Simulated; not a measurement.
# Y2ZrF3: from a guess to a relaxed structure

The task: take a trial cell of Y2ZrF3 to zero force and stress.

Computed with an electronic-structure code (DFT PBE, scalar-relativistic, plane waves, PAW, unless a step's input says otherwise).

### 1 The starting structure

It takes space group P6/mmm (No. 191, hexagonal). The conventional cell has a = 4.912 Å, b = 4.912 Å, c = 5.627 Å, α = 90.00°, β = 90.00°, γ = 120.00°. Around Y (site symmetry -6m2) lie 3 Zr at 2.84 Å and 3 Y at 2.84 Å and 6 F at 3.15 Å. Zr (site symmetry 6/mmm) has 6 Y at 2.84 Å as nearest neighbours. Around F (site symmetry mmm) lie 4 F at 2.46 Å and 4 Y at 3.15 Å.

Coordinates:

```xyz
6
Lattice="4.9120 0.0000 0.0000 -2.4560 4.2539 0.0000 0.0000 0.0000 5.6268" Properties=species:S:1:pos:R:3 pbc="T T T"
Y     0.0000    2.8359    0.0000
Y     2.4560    1.4180    0.0000
Zr    0.0000    0.0000    0.0000
F     2.4560    0.0000    2.8134
F    -1.2280    2.1270    2.8134
F     1.2280    2.1270    2.8134
```

A structure generator made this guess: random cell by space group and Wyckoff sites (P6/mmm, No. 191). The dimensions are guesses.

### 2 The guess as it stands, on a coarse mesh

Input file input.yaml:

```yaml
crystal:
  lattice:
    - [4.91199768, 0.0, 0.0]
    - [-2.45599884, 4.25391478, 0.0]
    - [0.0, 0.0, 5.62683901]
  atoms:
    - { symbol: "Y", position: [0.33333333, 0.66666667, 0.0] }
    - { symbol: "Y", position: [0.66666667, 0.33333333, 0.0] }
    - { symbol: Zr, position: [0.0, 0.0, 0.0] }
    - { symbol: F, position: [0.5, 0.0, 0.5] }
    - { symbol: F, position: [0.0, 0.5, 0.5] }
    - { symbol: F, position: [0.5, 0.5, 0.5] }
basis:
  ecutwfc: 420
kpoints:
  mp_grid: { grid: [6, 6, 4] }
hamiltonian:
  xc: pbe
scf:
  occupations: { method: gaussian, width: 0.1 }
  lower_state_search: "off"
output:
  forces: true
  stress: true
  eigenvalues: true
```

Launch:

```sh
$ dft run input.yaml --threads 1 --pin off --max-ram 2560MiB --backend cpu --events-out ev --progress --plain --runs-dir out
```

What it wrote (excerpt; [...] marks lines left out):

```text
[...]
SCF converged after 11 iterations
Free energy (F): -14298.382086 eV
[...]
E sigma→0 (E₀):  -14298.354305 eV
Entropy (-TS):   -0.055562 eV (-9.260 meV/atom)
Fermi energy:    7.606903 eV
[...]
--- Forces (eV/Å), atoms counted from 1 ---
  atom   1  Y     -0.00000000    -0.00000000     0.00000000
  atom   2  Y     -0.00000000     0.00000000    -0.00000000
  atom   3  Zr     0.00000000     0.00000000     0.00000000
  atom   4  F      0.00000000     0.00000000    -0.00000000
  atom   5  F      0.00000000     0.00000000     0.00000000
  atom   6  F      0.00000000    -0.00000000    -0.00000000
[...]
--- Stress (GPa, compression-positive) ---
       28.638615      -0.000000      -0.000000
       -0.000000      28.638615       0.000000
       -0.000000       0.000000     -37.378561
  P = ⅓ Tr σ = 6.6329 GPa (66.329 kbar)
--- Band table (eV; the first three rows and the last of 21) ---
[...]
```

Wall time 6.6 s (1 thread of Arm Neoverse V1, shared host); peak memory 0.4 GiB.

The probe gives pressure 6.6 GPa, largest force 0.00 eV/Å, gap on this mesh none (metal). A guess like this is first relaxed loosely on the coarse mesh.

(Continued in part 2 of 4.)
